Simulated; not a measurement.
This script for the program, Python API starts 2 runs on CH6GeS2, SMILES [CH3][GeH2][S]S. What input does the engine get in each?

`run_spin.py`:
```python
"""Vertical spin-state energies of CH6GeS2."""

import warnings

import dft

GEOMETRY = """
C    -0.97640    0.77160   -0.12100
Ge   -0.25930   -0.74370    0.74110
S     1.92060   -0.52550    0.83460
S     2.23680   -0.72330   -1.26300
H    -2.12840    0.71870   -0.15930
H    -0.73270    1.74810    0.41930
H    -0.62460    0.88120   -1.17140
H    -0.58220   -2.00170   -0.06210
H    -0.82380   -0.83260    2.22030
H     2.05320    0.65600   -1.43550
"""


def main() -> None:
    warnings.simplefilter("ignore", dft.DeckWarning)

    mol = dft.Crystal.molecule()
    for line in GEOMETRY.strip().splitlines():
        symbol, *xyz = line.split()
        mol = mol.atom(symbol, [float(v) for v in xyz])

    base = mol.calculation().basis(gaussian="def2-SVPD").correlation("mp2")
    found = {}
    for unpaired in [0, 2]:
        rep = base.spin("collinear", total=unpaired).run(threads=1, pin="off").report
        s = unpaired / 2
        found[unpaired] = rep["free_energy_ev"]
        print(f"2S+1 = {unpaired + 1}: E = {found[unpaired]:.5f} eV, <S^2> = {abs(rep['mean_field']['state']['spin_squared']):.3f} (pure state {s * (s + 1):.2f})")
    lowest = min(found, key=found.get)
    for unpaired, e in found.items():
        print(f"multiplicity {unpaired + 1}: {96.485332 * (e - found[lowest]):.1f} kJ/mol above the lowest")


if __name__ == "__main__":
    main()
```

Run 1:
```yaml
crystal:
  periodic: [false, false, false]
  atoms:
    - { symbol: C, position_ang: [-0.9764, 0.7716, -0.121] }
    - { symbol: Ge, position_ang: [-0.2593, -0.7437, 0.7411] }
    - { symbol: S, position_ang: [1.9206, -0.5255, 0.8346] }
    - { symbol: S, position_ang: [2.2368, -0.7233, -1.263] }
    - { symbol: H, position_ang: [-2.1284, 0.7187, -0.1593] }
    - { symbol: H, position_ang: [-0.7327, 1.7481, 0.4193] }
    - { symbol: H, position_ang: [-0.6246, 0.8812, -1.1714] }
    - { symbol: H, position_ang: [-0.5822, -2.0017, -0.0621] }
    - { symbol: H, position_ang: [-0.8238, -0.8326, 2.2203] }
    - { symbol: H, position_ang: [2.0532, 0.656, -1.4355] }
basis:
  gaussian:
    orbitals: def2-SVPD
magnetization:
  spin_polarized: true
  initial_magnetization: 0.0
correlation:
  method: mp2
```

Run 2, against run 1:
```diff
-  initial_magnetization: 0.0
+  initial_magnetization: 2.0
```

```console
$ python run_spin.py
2S+1 = 1: E = -79238.09486 eV, <S^2> = 0.000 (pure state 0.00)
2S+1 = 3: E = -79234.34980 eV, <S^2> = 2.032 (pure state 2.00)
multiplicity 1: 0.0 kJ/mol above the lowest
multiplicity 3: 361.3 kJ/mol above the lowest
```

In order: multiplicity 1 (+0.00 eV) and multiplicity 3 (+3.75 eV), all at the one geometry.

Notes:
- Total energies depend on the basis set; only differences at equal settings carry meaning.
- The geometry is a force-field or estimated start, not a minimum of this method, and the basis set is short of its limit. All parts are taken at fixed geometry, without zero-point energy.
- S² is that of the Hartree-Fock reference.

Run times: 3 timed runs behind this (inputs of 10 atoms) needed 15 to 68 s of wall time each, on one thread of Intel Xeon Platinum 8375C (Ice Lake). The hosts were shared, so the times are rough. The program was a development build.
